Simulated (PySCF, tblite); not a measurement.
# C₈H₁₆: changes of charge, part 2 of 2

tblite 0.8.0 and PySCF 2.14.0. Atoms count from 0. The steps go on from the part before.

## 9. Geometry optimisation at PBE0-D3(BJ)/def2-SVP

This step treats C8H16+ (doublet).

Job settings and geometry (Å):

```
{"job": {"xc": "PBE0", "basis": "def2-SVP", "d3": "d3bj", "grid": 1, "kind": "geom"}, "charge": 1, "multiplicity": 2}
C     -2.981028     0.404943    -0.026741
C     -1.888622    -0.574592    -0.411483
C     -0.498354     0.025367    -0.415122
C     -0.046968     0.325719     1.041975
C      1.317957     0.949008     1.068369
C      2.385125    -0.002676     0.520321
C      1.961437    -0.299857    -0.922354
C      0.588142    -0.921546    -0.964877
H     -2.871371     0.694863     1.022259
H     -3.962809    -0.047515    -0.134607
H     -2.941449     1.310285    -0.628459
H     -2.120620    -0.917001    -1.428513
H     -1.923733    -1.461674     0.226071
H     -0.495494     0.958106    -0.985813
H     -0.068118    -0.589141     1.636397
H     -0.805544     1.014615     1.434994
H      1.596442     1.155792     2.109612
H      1.330481     1.889987     0.516110
H      3.371330     0.456946     0.540344
H      2.413488    -0.918808     1.109596
H      2.703627    -0.996037    -1.329512
H      1.991614     0.609457    -1.524974
H      0.573222    -1.862663    -0.412845
H      0.326356    -1.127371    -2.008158
```

Output:

```text
step   0  E = -313.56487458  max force = 0.029843
step   1  E = -313.57060943  max force = 0.007543
step   2  E = -313.57109300  max force = 0.004362
step   3  E = -313.57137354  max force = 0.003094
step   4  E = -313.57154460  max force = 0.002336
step   5  E = -313.57168959  max force = 0.001147
step   6  E = -313.57171016  max force = 0.001479
step   7  E = -313.57171329  max force = 0.001315
step   8  E = -313.57172024  max force = 0.000337
optimisation converged
```

Wall time 4.7 min (1 thread of Arm Neoverse V1, shared host); peak memory 0.94 GiB.

Step by step:

| step | energy from step 0 (eV) | largest force component (eV/Å) |
| --- | --- | --- |
| 0 | 0.0000 | 1.5346 |
| 1 | -0.1561 | 0.3879 |
| 2 | -0.1692 | 0.2243 |
| 3 | -0.1768 | 0.1591 |
| 4 | -0.1815 | 0.1201 |
| 5 | -0.1854 | 0.0590 |
| 6 | -0.1860 | 0.0761 |
| 7 | -0.1861 | 0.0676 |
| 8 | -0.1863 | 0.0173 |

Close pairs (by a distance rule), those that changed most:

| bond | before (Å) | after (Å) | change (Å) |
| --- | --- | --- | --- |
| C2–C3 | 1.555 | 1.705 | +0.150 |
| C2–C7 | 1.543 | 1.508 | -0.034 |
| C4–H16 | 1.097 | 1.122 | +0.025 |
| C7–H23 | 1.095 | 1.117 | +0.022 |
| C4–C5 | 1.531 | 1.514 | -0.018 |
| C3–C4 | 1.501 | 1.483 | -0.018 |
| C1–H11 | 1.098 | 1.115 | +0.017 |
| C5–C6 | 1.533 | 1.546 | +0.013 |

The final coordinates are the input of the step that follows.

| at the end point | value |
| --- | --- |
| point group (found at 0.08 Å tolerance) | C1 |
| rotational constants (GHz, main isotopes) | 3.850, 1.289, 1.050 |
| ⟨S²⟩ | 0.753 |

## 10. Single point (C₈H₁₆): wB97X-D3(BJ)/ma-def2-SVP

Geometry: PBE0-D3(BJ)/def2-SVP, that of another charge or spin state.

Job settings and geometry (Å):

```
{"job": {"kind": "sp", "xc": "wB97X", "basis": "ma-def2-SVP", "d3": "d3bj", "grid": 2}, "charge": 0, "multiplicity": 1}
C     -2.947640     0.608296     0.125384
C     -1.945922    -0.429822    -0.338294
C     -0.516912     0.013857    -0.482880
C      0.021453     0.413496     1.084835
C      1.424261     0.882826     0.979666
C      2.399065    -0.142094     0.441125
C      1.930674    -0.520400    -0.982674
C      0.501235    -0.998980    -0.943309
H     -2.825566     0.843432     1.196081
H     -3.973183     0.230769     0.008965
H     -2.866431     1.542749    -0.450001
H     -2.218258    -0.729228    -1.377291
H     -2.008672    -1.356977     0.255109
H     -0.433308     0.966099    -1.032474
H     -0.110561    -0.499610     1.682339
H     -0.723179     1.179465     1.352429
H      1.705022     1.094296     2.045546
H      1.494622     1.843680     0.446527
H      3.423540     0.255117     0.396165
H      2.416702    -1.036294     1.083982
H      2.600285    -1.306671    -1.367913
H      2.028887     0.346519    -1.655379
H      0.395419    -1.943443    -0.384900
H      0.185683    -1.217318    -1.992470
```

Output:

```text
coarse grid: 18608 points
cycle   1  E = -314.3987775136  dE =  1.153e+00  |g| = 2.413e-01  |ddm| = 5.991e+00
cycle   2  E = -314.4182654272  dE = -1.949e-02  |g| = 9.364e-02  |ddm| = 6.414e-01
cycle   3  E = -314.4202288179  dE = -1.963e-03  |g| = 4.922e-02  |ddm| = 2.926e-01
cycle   4  E = -314.4208767246  dE = -6.479e-04  |g| = 4.498e-03  |ddm| = 1.149e-01
cycle   5  E = -314.4208822256  dE = -5.501e-06  |g| = 1.832e-03  |ddm| = 2.223e-02
final grid: 175616 points
cycle   6  E = -314.4588373970  dE = -3.290e-05  |g| = 2.916e-03  |ddm| = 7.363e-02
cycle   7  E = -314.4588386348  dE = -1.238e-06  |g| = 2.179e-03  |ddm| = 1.466e-02
cycle   8  E = -314.4588398049  dE = -1.170e-06  |g| = 2.405e-04  |ddm| = 4.195e-03
cycle   9  E = -314.4588398242  dE = -1.926e-08  |g| = 6.612e-05  |ddm| = 1.802e-03
cycle  10  E = -314.4588398254  dE = -1.266e-09  |g| = 1.804e-05  |ddm| = 2.946e-04
converged SCF energy = -314.4588398254
```

Wall time 19 s (1 thread of Arm Neoverse V1, shared host); peak memory 1.1 GiB.

## 11. Single point (C₈H₁₆+ (doublet)): wB97X-D3(BJ)/ma-def2-SVP

Geometry: PBE0-D3(BJ)/def2-SVP.

Settings changed since step 10:

```diff
@@ -1,2 +1,2 @@
-{"job": {"kind": "sp", "xc": "wB97X", "basis": "ma-def2-SVP", "d3": "d3bj", "grid": 2}, "charge": 0, "multiplicity": 1}
+{"job": {"kind": "sp", "xc": "wB97X", "basis": "ma-def2-SVP", "d3": "d3bj", "grid": 2}, "charge": 1, "multiplicity": 2}
 C     -2.947640     0.608296     0.125384
```

Output:

```text
final grid: 175616 points
cycle   1  E = -314.1030406649  dE = -1.613e-02  |g| = 2.094e-01  |ddm| = 9.642e-01
cycle   2  E = -314.1076599537  dE = -4.619e-03  |g| = 1.917e-01  |ddm| = 7.447e-01
cycle   3  E = -314.1260065270  dE = -1.835e-02  |g| = 9.095e-03  |ddm| = 3.606e-01
cycle   4  E = -314.1261369768  dE = -1.304e-04  |g| = 6.926e-03  |ddm| = 2.646e-02
cycle   5  E = -314.1262128498  dE = -7.587e-05  |g| = 2.771e-03  |ddm| = 2.384e-02
cycle   6  E = -314.1262411652  dE = -2.832e-05  |g| = 1.577e-03  |ddm| = 1.499e-02
cycle   7  E = -314.1262488959  dE = -7.731e-06  |g| = 6.070e-04  |ddm| = 8.623e-03
cycle   8  E = -314.1262504427  dE = -1.547e-06  |g| = 3.050e-04  |ddm| = 3.708e-03
cycle   9  E = -314.1262508445  dE = -4.018e-07  |g| = 1.234e-04  |ddm| = 1.986e-03
cycle  10  E = -314.1262509418  dE = -9.728e-08  |g| = 6.282e-05  |ddm| = 1.098e-03
cycle  11  E = -314.1262509545  dE = -1.270e-08  |g| = 3.008e-05  |ddm| = 3.459e-04
cycle  12  E = -314.1262509587  dE = -4.225e-09  |g| = 1.598e-05  |ddm| = 1.886e-04
converged SCF energy = -314.1262509587
```

It took 53 s on 1 thread of Arm Neoverse V1, shared host; peak memory 1.3 GiB.

## 12. Single point (C8H16): wB97X-D3(BJ)/ma-def2-SVP in N,N-dimethylformamide

Geometry: PBE0-D3(BJ)/def2-SVP.

Job settings and geometry (Å):

```
{"job": {"kind": "sp", "xc": "wB97X", "basis": "ma-def2-SVP", "d3": "d3bj", "grid": 2, "solvent": "N,N-dimethylformamide"}, "charge": 0, "multiplicity": 1}
C     -2.998428     0.367580    -0.018770
C     -1.879600    -0.569301    -0.447953
C     -0.473843     0.024610    -0.369028
C     -0.058200     0.388962     1.057919
C      1.355832     0.957696     1.121777
C      2.372089     0.012020     0.491756
C      1.973430    -0.350714    -0.934427
C      0.559001    -0.916871    -0.990787
H     -2.925244     0.641073     1.044872
H     -3.985554    -0.095679    -0.168007
H     -2.979468     1.302639    -0.601981
H     -2.059294    -0.894149    -1.487648
H     -1.910204    -1.491197     0.161271
H     -0.470428     0.959948    -0.964252
H     -0.115341    -0.522377     1.682969
H     -0.770208     1.107458     1.494209
H      1.630232     1.177964     2.166368
H      1.380218     1.924098     0.586030
H      3.378884     0.460376     0.509187
H      2.432594    -0.910855     1.096995
H      2.690312    -1.068673    -1.365077
H      2.025477     0.554873    -1.565848
H      0.529083    -1.880914    -0.448871
H      0.277243    -1.141888    -2.033224
```

Output:

```text
final grid: 175616 points
cycle   1  E = -314.4878144445  dE = -2.575e-05  |g| = 2.402e-03  |ddm| = 1.054e-01
cycle   2  E = -314.4878164744  dE = -2.030e-06  |g| = 1.148e-03  |ddm| = 2.990e-02
cycle   3  E = -314.4878168843  dE = -4.099e-07  |g| = 3.831e-04  |ddm| = 6.996e-03
cycle   4  E = -314.4878169523  dE = -6.803e-08  |g| = 6.805e-05  |ddm| = 5.363e-03
cycle   5  E = -314.4878169548  dE = -2.452e-09  |g| = 1.920e-05  |ddm| = 8.963e-04
converged SCF energy = -314.4878169548
```

It took 17 s on 1 thread of Arm Neoverse V1, shared host; peak memory 1.4 GiB.

## 13. Single point (C8H16+ (doublet)): wB97X-D3(BJ)/ma-def2-SVP in N,N-dimethylformamide

Geometry: PBE0-D3(BJ)/def2-SVP.

Job settings and geometry (Å):

```
{"job": {"kind": "sp", "xc": "wB97X", "basis": "ma-def2-SVP", "d3": "d3bj", "grid": 2, "solvent": "N,N-dimethylformamide"}, "charge": 1, "multiplicity": 2}
C     -2.947640     0.608296     0.125384
C     -1.945922    -0.429822    -0.338294
C     -0.516912     0.013857    -0.482880
C      0.021453     0.413496     1.084835
C      1.424261     0.882826     0.979666
C      2.399065    -0.142094     0.441125
C      1.930674    -0.520400    -0.982674
C      0.501235    -0.998980    -0.943309
H     -2.825566     0.843432     1.196081
H     -3.973183     0.230769     0.008965
H     -2.866431     1.542749    -0.450001
H     -2.218258    -0.729228    -1.377291
H     -2.008672    -1.356977     0.255109
H     -0.433308     0.966099    -1.032474
H     -0.110561    -0.499610     1.682339
H     -0.723179     1.179465     1.352429
H      1.705022     1.094296     2.045546
H      1.494622     1.843680     0.446527
H      3.423540     0.255117     0.396165
H      2.416702    -1.036294     1.083982
H      2.600285    -1.306671    -1.367913
H      2.028887     0.346519    -1.655379
H      0.395419    -1.943443    -0.384900
H      0.185683    -1.217318    -1.992470
```

Output:

```text
final grid: 175616 points
cycle   1  E = -314.2074475031  dE = -1.051e-03  |g| = 1.348e-02  |ddm| = 3.383e-01
cycle   2  E = -314.2075554865  dE = -1.080e-04  |g| = 9.189e-03  |ddm| = 1.157e-01
cycle   3  E = -314.2076071343  dE = -5.165e-05  |g| = 2.310e-03  |ddm| = 2.021e-02
cycle   4  E = -314.2076177872  dE = -1.065e-05  |g| = 8.244e-04  |ddm| = 2.055e-02
cycle   5  E = -314.2076201837  dE = -2.396e-06  |g| = 5.901e-04  |ddm| = 3.889e-03
cycle   6  E = -314.2076215119  dE = -1.328e-06  |g| = 2.696e-04  |ddm| = 2.884e-03
cycle   7  E = -314.2076220298  dE = -5.179e-07  |g| = 1.092e-04  |ddm| = 2.382e-03
cycle   8  E = -314.2076220892  dE = -5.937e-08  |g| = 5.851e-05  |ddm| = 6.536e-04
cycle   9  E = -314.2076221084  dE = -1.922e-08  |g| = 2.660e-05  |ddm| = 4.100e-04
cycle  10  E = -314.2076221126  dE = -4.159e-09  |g| = 8.336e-06  |ddm| = 1.911e-04
converged SCF energy = -314.2076221126
```

Wall time 40 s (1 thread of Arm Neoverse V1, shared host); peak memory 1.4 GiB.

## 14. Changes of charge: wB97X-D3(BJ)/ma-def2-SVP

This step combines the energies above: geometries from PBE0-D3(BJ)/def2-SVP, zero-point and thermal terms from GFN2-xTB.

Job settings and geometry (Å):

```
{"job": {"kind": "rx", "dirs": [1], "geom": {"xc": "PBE0", "basis": "def2-SVP", "d3": "d3bj", "grid": 1}, "level": {"xc": "wB97X", "basis": "ma-def2-SVP", "d3": "d3bj", "solvents": ["N,N-dimethylformamide"]}}, "charge": 0, "multiplicity": 1}
C     -2.998428     0.367580    -0.018770
C     -1.879600    -0.569301    -0.447953
C     -0.473843     0.024610    -0.369028
C     -0.058200     0.388962     1.057919
C      1.355832     0.957696     1.121777
C      2.372089     0.012020     0.491756
C      1.973430    -0.350714    -0.934427
C      0.559001    -0.916871    -0.990787
H     -2.925244     0.641073     1.044872
H     -3.985554    -0.095679    -0.168007
H     -2.979468     1.302639    -0.601981
H     -2.059294    -0.894149    -1.487648
H     -1.910204    -1.491197     0.161271
H     -0.470428     0.959948    -0.964252
H     -0.115341    -0.522377     1.682969
H     -0.770208     1.107458     1.494209
H      1.630232     1.177964     2.166368
H      1.380218     1.924098     0.586030
H      3.378884     0.460376     0.509187
H      2.432594    -0.910855     1.096995
H      2.690312    -1.068673    -1.365077
H      2.025477     0.554873    -1.565848
H      0.529083    -1.880914    -0.448871
H      0.277243    -1.141888    -2.033224
```

Output (the driver's rows laid out field by field):

```text
ionisation and electron attachment, wB97X-D3(BJ)/ma-def2-SVP // PBE0-D3(BJ)/def2-SVP

row 1
  change                  oxidation
  charge                  1
  multiplicity            2
  vertical_ev             10.4594
  vertical_s2             0.754
  formula                 C8H16
  kept                    yes
  pieces                  1
  point_group             C1
  adiabatic_electronic_ev 9.8141
  adiabatic_ev            9.6295
  free_energy_ev          9.6065
  s2                      0.754
  bonds_moved             2 3 1.53 1.705; 3 4 1.525 1.483; 1 2 1.528 1.503; 2 7 1.53 1.508
  spin_on                 3 C 0.295; 2 C 0.256; 16 H 0.083
  charge_moved            3 C 0.101; 16 H 0.093; 2 C 0.092; 23 H 0.087
  vertical_back_ev        9.0502
  relaxation_parent_ev    0.7639
  relaxation_ion_ev       0.6453
  reorganisation_ev       1.4092
  solution                solvent N,N-dimethylformamide, absolute_potential_v 7.4169, solvation_parent_kj -2.38, solvation_ion_kj -213.64
```

Run time: 13 min. Hardware: 1 thread of Arm Neoverse V1, shared host; peak memory 1.4 GiB.

Energy taken up on oxidation, or given off on reduction (eV; adiabatic with zero-point energy):

| change | product | vertical | adiabatic | free energy | reorganisation | ⟨S²⟩ |
| --- | --- | --- | --- | --- | --- | --- |
| oxidation (multiplicity 2) | C8H16 | 10.46 | 9.63 | 9.61 | 1.41 | 0.75 |

On oxidation to multiplicity 2 charge changes most on C3 (+0.10 e), H16 (+0.09 e), C2 (+0.09 e); the spin sits on C3 (0.29), C2 (0.26), H16 (0.08); the bond C2–C3 goes from 1.530 to 1.705 Å; the absolute potential is 7.42 V in N,N-dimethylformamide.

## 15. Outcome

This closing draws on all 2 parts.

| quantity | value |
| --- | --- |
| strongest single infrared mode (GFN2-xTB) | 2983 cm⁻¹, 214 km/mol |
| zero-point energy (GFN2-xTB) | 140.8 kcal/mol |
| point group | C1 |
| rotational constants (main isotopes) | 3.84, 1.30, 1.05 GHz |
| surface potential, least and greatest | -0.07 V and 0.45 V |
| ionisation energy (wB97X-D3(BJ)/ma-def2-SVP) | vertical 10.46 eV, adiabatic 9.63 eV |

All 66 modes are real, so the xTB geometry is a minimum. GFN2-xTB is a fitted tight-binding method: band positions and strengths are rough. Its intensities can rank the bands wrongly. Relaxing lowered the energy by 0.066 eV in 3 steps; the close pair that moved most is C0–H10, from 1.088 to 1.102 Å (PBE0/def2-SVP). At wB97X-D3(BJ)/ma-def2-SVP, relaxation with the zero-point term after oxidation moves the energy taken up from 10.46 eV (vertical) to 9.63 eV (adiabatic, with zero-point energy).
